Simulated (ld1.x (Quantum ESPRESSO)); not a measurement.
# Pseudopotential generation for Th: TM, LDA (PZ)

Task: generate the file, and judge it by its errors in other configurations, its logarithmic derivatives, its ghosts and its cutoff.

The numbers are computed with ld1.x (Quantum ESPRESSO) 7.5 (LDA (PZ), scalar-relativistic, spin-unpolarised reference atom).

3 further runs of the same task are left out: 3 that didn't finish.

## 1. Settings

The settings as typed:

| Quantity | Value |
| --- | --- |
| element | thorium (Th, Z = 90) |
| type | norm-conserving Troullier–Martins (Kleinman–Bylander form) |
| frozen core | [Xe] 4f14 5d10 |
| valence charge | 12 |
| reference configuration | 5f0 6s2 6p6 6d2 7s2 7p0 |
| partial waves | 6s (bound): rc 1.90 bohr; 6p (bound): rc 3.20 bohr; 5f (bound, empty): rc 0.90 bohr; 6d (bound): rc 2.60 bohr |
| occupied shells without a wave | 7s |
| local potential | the d channel |
| core correction | Bessel-smoothed model core, default radius (core density twice the valence density) |

## 2. Generation

Input file Th.in:

```
 &input
   title='Th', zed=90., rel=1, dft='PZ', iswitch=3,
   config='[Rn] 5f0 6d2 7s2 7p0',
   nld=4, rlderiv=3.50, eminld=-5.0, emaxld=5.0, deld=0.02
 /
 &inputp
   pseudotype=2, tm=.true., lloc=2,
   nlcc=.true., new_core_ps=.true.,
   file_pseudopw='Th.UPF', file_wfcaegen='ae.wfc', file_wfcncgen='nc.wfc', file_beta='beta', file_chi='chi'
 /
4
6S  1  0   2.00   0.00  1.90  1.90  0.0
6P  2  1   6.00   0.00  3.20  3.20  0.0
5F  4  3   0.00   0.00  0.90  0.90  0.0
6D  3  2   2.00   0.00  2.60  2.60  0.0
 &test
   configts(1)='5f0 6s2 6p6 6d2 7s2 7p0'
 /
```

Launch:

```sh
$ ld1.x < Th.in > Th.out
```

Output in Th.out (without the banner and most projector matrices):

```text
     Program LD1 v.7.5
     --------------------------- All-electron run ----------------------------

     Th
     scalar relativistic calculation

     atomic number is 90.00
     dft =PZ   lsd =0 sic =0 latt =0  beta=0.20 tr2=1.0E-14
     Exchange-correlation= PZ
                           (   1   1   0   0   0   0   0)
     mesh =1289 r(mesh) =  99.50325 a.u. xmin = -7.00 dx = 0.01250
     1 Ry =  13.60569312 eV, c = 137.03599908

     n l     nl                  e(Ry)          e(Ha)          e(eV)
     1 0     1S 1( 2.00)     -8083.4838     -4041.7419   -109981.4004
     2 0     2S 1( 2.00)     -1499.0404      -749.5202    -20395.4837
     2 1     2P 1( 6.00)     -1254.3374      -627.1687    -17066.1291
     3 0     3S 1( 2.00)      -375.6835      -187.8417     -5111.4342
     3 1     3P 1( 6.00)      -307.4057      -153.7029     -4182.4677
     4 0     4S 1( 2.00)       -94.3935       -47.1968     -1284.2896
     4 1     4P 1( 6.00)       -72.0769       -36.0384      -980.6559
     3 2     3D 1(10.00)      -246.2382      -123.1191     -3350.2412
     5 0     5S 1( 2.00)       -20.8263       -10.4131      -283.3560
     5 1     5P 1( 6.00)       -14.0045        -7.0023      -190.5413
     4 2     4D 1(10.00)       -48.9803       -24.4902      -666.4114
     6 0     6S 1( 2.00)        -3.3929        -1.6965       -46.1630
     5 2     5D 1(10.00)        -6.6857        -3.3429       -90.9639
     4 3     4F 1(14.00)       -24.2343       -12.1171      -329.7244
     6 1     6P 1( 6.00)        -1.7254        -0.8627       -23.4759
     5 3     5F 1( 0.00)        -0.2931        -0.1465        -3.9874
     6 2     6D 1( 2.00)        -0.2360        -0.1180        -3.2114
     7 0     7S 1( 2.00)        -0.3361        -0.1681        -4.5732
     7 1     7P 1( 0.00)        -0.0983        -0.0491        -1.3369

     final scf error:  5.3E-15 reached in  32 iterations

     Etot =  -52868.530616 Ry,  -26434.265308 Ha, -719313.003428 eV

     Ekin =   61681.628240 Ry,   30840.814120 Ha,  839221.305160 eV
     Encl = -133416.667677 Ry,  -66708.333839 Ha,-1815226.237906 eV
     Eh   =   19746.917358 Ry,    9873.458679 Ha,  268670.497694 eV
     Exc  =    -880.408537 Ry,    -440.204268 Ha,  -11978.568376 eV

     normalization and overlap integrals

     s(1S/1S) =  1.000000  <r> =   0.0141  <r2> =    0.0003  r(max) =   0.0084
     s(2S/2S) =  1.000000  <r> =   0.0592  <r2> =    0.0042  r(max) =   0.0498
     s(2P/2P) =  1.000000  <r> =   0.0549  <r2> =    0.0037  r(max) =   0.0423
     s(3S/3S) =  1.000000  <r> =   0.1528  <r2> =    0.0267  r(max) =   0.1405
     s(3P/3P) =  1.000000  <r> =   0.1566  <r2> =    0.0285  r(max) =   0.1441
     s(4S/4S) =  1.000000  <r> =   0.3318  <r2> =    0.1242  r(max) =   0.3167
     s(4P/4P) =  1.000000  <r> =   0.3567  <r2> =    0.1445  r(max) =   0.3371
     s(3D/3D) =  1.000000  <r> =   0.1422  <r2> =    0.0236  r(max) =   0.1165
     s(5S/5S) =  1.000000  <r> =   0.6968  <r2> =    0.5425  r(max) =   0.6621
     s(5P/5P) =  1.000000  <r> =   0.7848  <r2> =    0.6911  r(max) =   0.7318
     s(4D/4D) =  1.000000  <r> =   0.3709  <r2> =    0.1583  r(max) =   0.3371
     s(6S/6S) =  1.000000  <r> =   1.5311  <r2> =    2.6170  r(max) =   1.4017
     s(5D/5D) =  1.000000  <r> =   0.9291  <r2> =    0.9804  r(max) =   0.8396
     s(4F/4F) =  1.000000  <r> =   0.3703  <r2> =    0.1610  r(max) =   0.2975
     s(6P/6P) =  1.000000  <r> =   1.8761  <r2> =    3.9585  r(max) =   1.6698
     s(5F/5F) =  1.000000  <r> =   1.5980  <r2> =    3.2040  r(max) =   1.1476
     s(6D/6D) =  1.000000  <r> =   3.1448  <r2> =   11.6752  r(max) =   2.4295
     s(7S/7S) =  1.000000  <r> =   4.0393  <r2> =   18.3962  r(max) =   3.4910
     s(7P/7P) =  1.000000  <r> =   5.8437  <r2> =   38.9934  r(max) =   4.8924

     ------------------------ End of All-electron run ------------------------

     --------------------- Generating NC pseudopotential ---------------------

      Generating local pot.: lloc=2, matching radius rcloc =   2.6000

      Computing core charge for nlcc:

       r > 1.25 : true rho core
      Core charge pseudized with two Bessel functions
      Integrated core pseudo-charge :  26.90

      Wfc   6S  rcut= 1.916  Using Troullier-Martins method

      Wfc   6P  rcut= 3.239  Using Troullier-Martins method

      Wfc   5F  rcut= 0.905  Using Troullier-Martins method

     ------------------- End of pseudopotential generation -------------------

     [... the all-electron block is printed once more ...]


     Computing logarithmic derivative in   3.51296

       Warning: n=1, l=0 expected 0 nodes, found 1
       Setting wfc to zero for this iteration
       (This warning will only be printed once per wavefunction)

       Warning: n=2, l=1 expected 0 nodes, found 1
       Setting wfc to zero for this iteration
       (This warning will only be printed once per wavefunction)

     Computing logarithmic derivative in   3.51296
     Computing the partial wave expansion
     R is outside the sphere for l=    0 j= 0.00
     R is outside the sphere for l=    1 j= 0.00
       no projector for channel:   2
     R is outside the sphere for l=    3 j= 0.00

     ---------------------- Testing the pseudopotential ----------------------

     Th
     scalar relativistic calculation

     atomic number is 90.00   valence charge is 12.00
     dft =PZ   lsd =0 sic =0 latt =0  beta=0.20 tr2=1.0E-14
     mesh =1289 r(mesh) =  99.50325 xmin = -7.00 dx = 0.01250

     n l     nl             e AE (Ry)        e PS (Ry)    De AE-PS (Ry)
     4 3     5F   1( 0.00)       -0.29307       -0.29242       -0.00065
     1 0     6S   1( 2.00)       -3.39292       -3.39293        0.00001
     2 1     6P   1( 6.00)       -1.72545       -1.72545       -0.00000
     3 2     6D   1( 2.00)       -0.23603       -0.23603       -0.00000
     2 0     7S   1( 2.00)       -0.33612       -0.36667        0.03055  !
     3 1     7P   1( 0.00)       -0.09826       -0.10290        0.00464

     eps = 3.5E-15  iter = 18

     Etot =  -52868.530616 Ry,  -26434.265308 Ha, -719313.003428 eV
     Etotps =  -137.940377 Ry,     -68.970188 Ha,   -1876.774438 eV

     Ekin =      16.137179 Ry,       8.068589 Ha,     219.557499 eV
     Encl =    -128.171578 Ry,     -64.085789 Ha,   -1743.863153 eV
     Ehrt =      57.371925 Ry,      28.685963 Ha,     780.584805 eV
     Ecxc =     -76.716407 Ry,     -38.358203 Ha,   -1043.779885 eV
     (Ecc =     -63.880053 Ry,     -31.940026 Ha,    -869.132393 eV)
     Epseu=      -6.561496 Ry,      -3.280748 Ha,     -89.273704 eV

     ---------------------- End of pseudopotential test ----------------------
```

Wall time 3.9 s (1 thread, shared host). This counts the later configuration tests of the new file too.

Partial waves on a coarse radial grid (AE all-electron, PS pseudo):

| r (bohr) | 6d AE | 6d PS |
| --- | --- | --- |
| 0.160 | 0.0007 | 0.0008 |
| 0.320 | 0.1614 | 0.0063 |
| 0.480 | -0.0842 | 0.0206 |
| 0.640 | -0.2642 | 0.0469 |
| 0.800 | -0.2704 | 0.0871 |
| 0.960 | -0.1613 | 0.1413 |
| 1.120 | -0.0056 | 0.2077 |
| 1.280 | 0.1529 | 0.2825 |
| 1.440 | 0.2927 | 0.3604 |
| 1.600 | 0.4056 | 0.4352 |
| 1.760 | 0.4907 | 0.5009 |
| 1.920 | 0.5507 | 0.5531 |
| 2.080 | 0.5893 | 0.5896 |
| 2.240 | 0.6107 | 0.6107 |
| 2.400 | 0.6186 | 0.6186 |
| 2.560 | 0.6162 | 0.6162 |
| 2.720 | 0.6061 | 0.6061 |
| 2.880 | 0.5904 | 0.5904 |
| 3.040 | 0.5708 | 0.5708 |
| 3.200 | 0.5486 | 0.5486 |
| 3.360 | 0.5247 | 0.5247 |
| 3.520 | 0.4998 | 0.4998 |
| 3.680 | 0.4745 | 0.4745 |
| 3.840 | 0.4493 | 0.4493 |
| 4.000 | 0.4243 | 0.4243 |
| 4.160 | 0.4000 | 0.4000 |

(Continued in part 2 of 2.)
